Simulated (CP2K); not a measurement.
# BSnH3F2 (SMILES F[B](F)[SnH3]): AM1

What is the vertical electron affinity of BSnH3F2 at AM1? 

The results are computed with CP2K 2026.2.

2 further runs of the same task are left out: 2 set aside as unsound or not needed.

## (1) The structure to begin with

The species is BSnH3F2 (7 atoms), meant as a singlet with charge 0. SMILES: `F[B](F)[SnH3]`. Geometry: a GFN2-xTB relaxation, a rough one for these elements and not checked as a minimum.

Bond lengths: F1–B2 1.311 Å, B2–F3 1.309 Å, B2–Sn4 2.237 Å, Sn4–H5 1.648 Å, Sn4–H6 1.650 Å, Sn4–H7 1.651 Å. Angles: F1–B2–F3 113.1°, F1–B2–Sn4 123.6°, F3–B2–Sn4 123.4°, B2–Sn4–H5 113.5°, B2–Sn4–H6 113.1°, B2–Sn4–H7 113.0°, H5–Sn4–H6 105.9°, H5–Sn4–H7 105.9°, H6–Sn4–H7 104.7°.

## (2) Energy and gradient at AM1

Contents of molecule.pdb:

```
HETATM    1 F    MOL A   1       1.488  -1.738   0.528  1.00  0.00           F
HETATM    2 B    MOL A   1       0.309  -1.169   0.601  1.00  0.00           B
HETATM    3 F    MOL A   1      -0.546  -1.851   1.321  1.00  0.00           F
HETATM    4 Sn   MOL A   1      -0.194   0.768  -0.398  1.00  0.00          SN
HETATM    5 H    MOL A   1       1.058   1.410  -1.256  1.00  0.00           H
HETATM    6 H    MOL A   1      -0.662   1.941   0.664  1.00  0.00           H
HETATM    7 H    MOL A   1      -1.452   0.640  -1.460  1.00  0.00           H
END
```

Contents of gas.inp:

```
&global
 project gas
 run_type ENERGY_FORCE
 print_level MEDIUM
&end global

&force_eval
 method QUICKSTEP
 &dft
  charge 0
  multiplicity 1
  &qs
   method AM1
   eps_default 1.0E-10
   &se
    &coulomb
     cutoff [angstrom] 50
     rc_range [angstrom] 0
    &end coulomb
    &exchange
     cutoff [angstrom] 50
     rc_range [angstrom] 0
    &end exchange
   &end se
  &end qs
  &poisson
   periodic NONE
   poisson_solver ANALYTIC
  &end poisson
  &scf
   scf_guess ATOMIC
   eps_scf 1.0E-06
   max_scf 100
   added_mos 8
   &diagonalization
    algorithm STANDARD
   &end diagonalization
   &mixing
    method DIRECT_P_MIXING
    alpha 0.4
   &end mixing
  &end scf
  &print
   &moments
    periodic F
    reference COM
    max_moment 1
   &end moments
   &mo ON
    energies T
    occupation_numbers T
    ndigits 6
    &each
     qs_scf 0
    &end each
    add_last NUMERIC
   &end mo
   &hirshfeld OFF
   &end hirshfeld
  &end print
 &end dft
 &subsys
  &cell
   abc [angstrom] 12.9 13.8 12.8
   periodic NONE
  &end cell
  &topology
   coord_file_name molecule.pdb
   coord_file_format PDB
   conn_file_format OFF
   &center_coordinates
   &end center_coordinates
  &end topology
 &end subsys
 &print
  &forces ON
  &end forces
 &end print
&end force_eval
```

Launch:

```sh
OMP_NUM_THREADS=1 cp2k.psmp -i gas.inp > gas.out 2>&1
```

Log:

```text
CP2K| version string:                                       CP2K version 2026.2
[...]
 GLOBAL| Method name                                                        CP2K
[...]
 GLOBAL| Run type                                                   ENERGY_FORCE
[...]
 *** WARNING in qs_environment.F:2210 :: More added MOs requested than     ***
 *** available. The full set of unoccupied MOs will be used. Use           ***
 *** 'ADDED_MOS -1' to always use all available MOs and to get rid of this ***
[...]
                             - Atoms:                                          7
[...]
                             - Spherical basis functions:                     19
[...]
 Number of electrons:                                                         24
[...]
     1 P_Mix/Diag. 0.40E+00    0.0     0.66633590       -38.5539802901 -3.86E+01
[...]
    14 DIIS/Diag.  0.19E-06    0.0     0.00000082       -42.8535643912 -1.24E-11
  *** SCF run converged in    14 steps ***
  Core-core repulsion energy [eV]:                           1267.17384668407931
  Core Hamiltonian energy [eV]:                             -1910.46429473421585
  Two-electron integral energy [eV]:                        -1045.62868443821571
  Electronic energy [eV]:                                   -2433.27863695332417
  Total energy [eV]:                                        -1166.10479026924440
  Atomic reference energy [eV]:                              1160.60822742566188
  Heat of formation [kcal/mol]:                              -126.75376040814673
[...]
 SE_DIPOLE| Moment [Debye]          0.29684613      -1.15522453       0.59713769
 SE_DIPOLE| Derivative [a.u.]       0.00000000       0.00000000       0.00000000
 ENERGY| Total FORCE_EVAL ( QS ) energy [hartree]            -42.853564391150968
 FORCES| Atomic forces [hartree/bohr]
 FORCES|   Atom     x               y               z               |f|
 FORCES|      1 -3.63132559E-03 -6.08669593E-03  4.96970577E-03   8.65634844E-03
 FORCES|      2 -5.78620977E-03  3.06669111E-02 -1.65074294E-02   3.53048847E-02
 FORCES|      3  4.77747449E-03 -7.09481590E-03  2.59077850E-03   8.93715886E-03
 FORCES|      4 -1.31153900E-03  7.87596636E-04 -2.91568593E-04   1.55738732E-03
 FORCES|      5 -2.71570418E-03 -6.14690479E-03  4.75320787E-03   8.23118902E-03
 FORCES|      6  3.08370392E-03 -7.96065695E-03 -8.95853840E-04   8.58392935E-03
 FORCES|      7  5.58360013E-03 -4.16543414E-03  5.38115965E-03   8.80251732E-03
 FORCES| Sum    -5.55111512E-16 -1.66533454E-16 -3.05311332E-16
 FORCES| Total atomic force                                       6.55055106E-16
[...]
```

Wall time 0.42 s (1 thread of Arm Neoverse N1, shared host); peak memory 0.13 GiB.

## (3) The doublet anion, same level

molecule.pdb is that of step 2.

Contents of calc.inp:

```
&GLOBAL
    PROJECT calc
    RUN_TYPE ENERGY_FORCE
    PRINT_LEVEL MEDIUM
&END GLOBAL
&FORCE_EVAL
    METHOD QUICKSTEP
    &DFT
        CHARGE -1
        MULTIPLICITY 2
        UNRESTRICTED_KOHN_SHAM T
        &QS
            METHOD AM1
            EPS_DEFAULT 1.0E-10
            &SE
                &COULOMB
                    CUTOFF [angstrom] 50
                    RC_RANGE [angstrom] 0
                &END COULOMB
                &EXCHANGE
                    CUTOFF [angstrom] 50
                    RC_RANGE [angstrom] 0
                &END EXCHANGE
            &END SE
        &END QS
        &POISSON
            PERIODIC NONE
            POISSON_SOLVER ANALYTIC
        &END POISSON
        &SCF
            SCF_GUESS ATOMIC
            EPS_SCF 1.0E-06
            MAX_SCF 30
            &OT
                MINIMIZER DIIS
                PRECONDITIONER FULL_ALL
            &END OT
            &OUTER_SCF
                EPS_SCF 1.0E-06
                MAX_SCF 10
            &END OUTER_SCF
        &END SCF
        &PRINT
            &MOMENTS
                PERIODIC F
                REFERENCE COM
                MAX_MOMENT 1
            &END MOMENTS
            &MO_CUBES
                NLUMO 3
                NHOMO -1
                WRITE_CUBE F
            &END MO_CUBES
            &HIRSHFELD OFF
            &END HIRSHFELD
        &END PRINT
    &END DFT
    &SUBSYS
        &CELL
            ABC 12.9 13.8 12.8
            PERIODIC NONE
        &END CELL
        &TOPOLOGY
            COORD_FILE_NAME molecule.pdb
            COORD_FILE_FORMAT PDB
            CONN_FILE_FORMAT OFF
            &CENTER_COORDINATES
            &END CENTER_COORDINATES
        &END TOPOLOGY
    &END SUBSYS
    &PRINT
        &FORCES ON
        &END FORCES
    &END PRINT
&END FORCE_EVAL
```

Launch:

```sh
OMP_NUM_THREADS=1 cp2k.psmp -i calc.inp -o calc.out
```

Log:

```text
CP2K| version string:                                       CP2K version 2026.2
[...]
 GLOBAL| Method name                                                        CP2K
[...]
 GLOBAL| Run type                                                   ENERGY_FORCE
[...]
                             - Atoms:                                          7
[...]
                             - Spherical basis functions:                     19
[...]
 Number of electrons:                                                         13
[...]
     1 OT DIIS     0.15E+00    0.0     0.18456790       -39.2106069666 -3.92E+01
[...]
    16 OT DIIS     0.15E+00    0.0     0.00000080       -42.8993251543 -2.35E-10
  *** SCF run converged in    16 steps ***
  Core-core repulsion energy [eV]:                           1267.17384668407931
  Core Hamiltonian energy [eV]:                             -1940.96815743081925
  Two-electron integral energy [eV]:                         -987.11138642965000
  Electronic energy [eV]:                                   -2434.52385064564442
  Total energy [eV]:                                        -1167.35000396156488
  Atomic reference energy [eV]:                              1160.60822742566188
  Heat of formation [kcal/mol]:                              -155.46907259594826
[...]
 SE_DIPOLE| Moment [Debye]          0.23451527      -0.92565460       0.47687571
 SE_DIPOLE| Derivative [a.u.]       0.00000000       0.00000000       0.00000000
 *** WARNING in qs_scf_post_se.F:140 :: Printing of MO cube files not ***
 *** implemented for Semi-Empirical method.                           ***
 ENERGY| Total FORCE_EVAL ( QS ) energy [hartree]            -42.899325154390340
 FORCES| Atomic forces [hartree/bohr]
 FORCES|   Atom     x               y               z               |f|
 FORCES|      1  1.58258759E-02 -2.49482789E-02  9.55244742E-03   3.10503497E-02
 FORCES|      2 -1.02502844E-02  4.77700830E-02 -2.54090878E-02   5.50696913E-02
 FORCES|      3 -4.56614309E-03 -2.75239133E-02  1.83822881E-02   3.34114349E-02
 FORCES|      4  1.74238173E-03 -1.01854044E-02  5.31560675E-03   1.16204145E-02
 FORCES|      5 -6.59372582E-04  5.48324899E-03 -3.13628107E-03   6.35114562E-03
 FORCES|      6 -8.65631865E-04  5.16957353E-03 -1.63689616E-03   5.49119641E-03
 FORCES|      7 -1.22682569E-03  4.23469107E-03 -3.06807725E-03   5.37129479E-03
 FORCES| Sum    -1.11022302E-16 -5.55111512E-17 -1.38777878E-16
 FORCES| Total atomic force                                       1.86190061E-16
[...]
```

It took 1.4 s on 1 thread of Arm Neoverse N1, shared host; peak memory 0.14 GiB.

## (4) Outcome

Level: AM1.

| quantity | value |
| --- | --- |
| singlet BSnH3F2: total energy | -42.85356 Eh |
| singlet BSnH3F2: dipole moment | 1.33 D |
| singlet BSnH3F2: HOMO energy | -10.93 eV |
| singlet BSnH3F2: LUMO energy | -0.93 eV |
| singlet BSnH3F2: HOMO–LUMO gap | 10.00 eV |
| singlet BSnH3F2: heat of formation at this unrelaxed shape | -126.8 kcal/mol |
| singlet BSnH3F2: largest force on an atom | 1.815 eV/Å |
| doublet anion: total energy | -42.89933 Eh |
| doublet anion: heat of formation at this unrelaxed shape | -155.5 kcal/mol |
| doublet anion: largest force on an atom | 2.832 eV/Å |
| vertical electron affinity (to the doublet anion) | 1.245 eV |

At fixed nuclei the extra electron is bound by 1.25 eV (29 kcal/mol). The largest force (singlet BSnH3F2) is 1.82 eV/Å: the shape isn't a stationary point for this species at this level. A minimal valence basis can't be trusted even for the sign of an electron affinity.
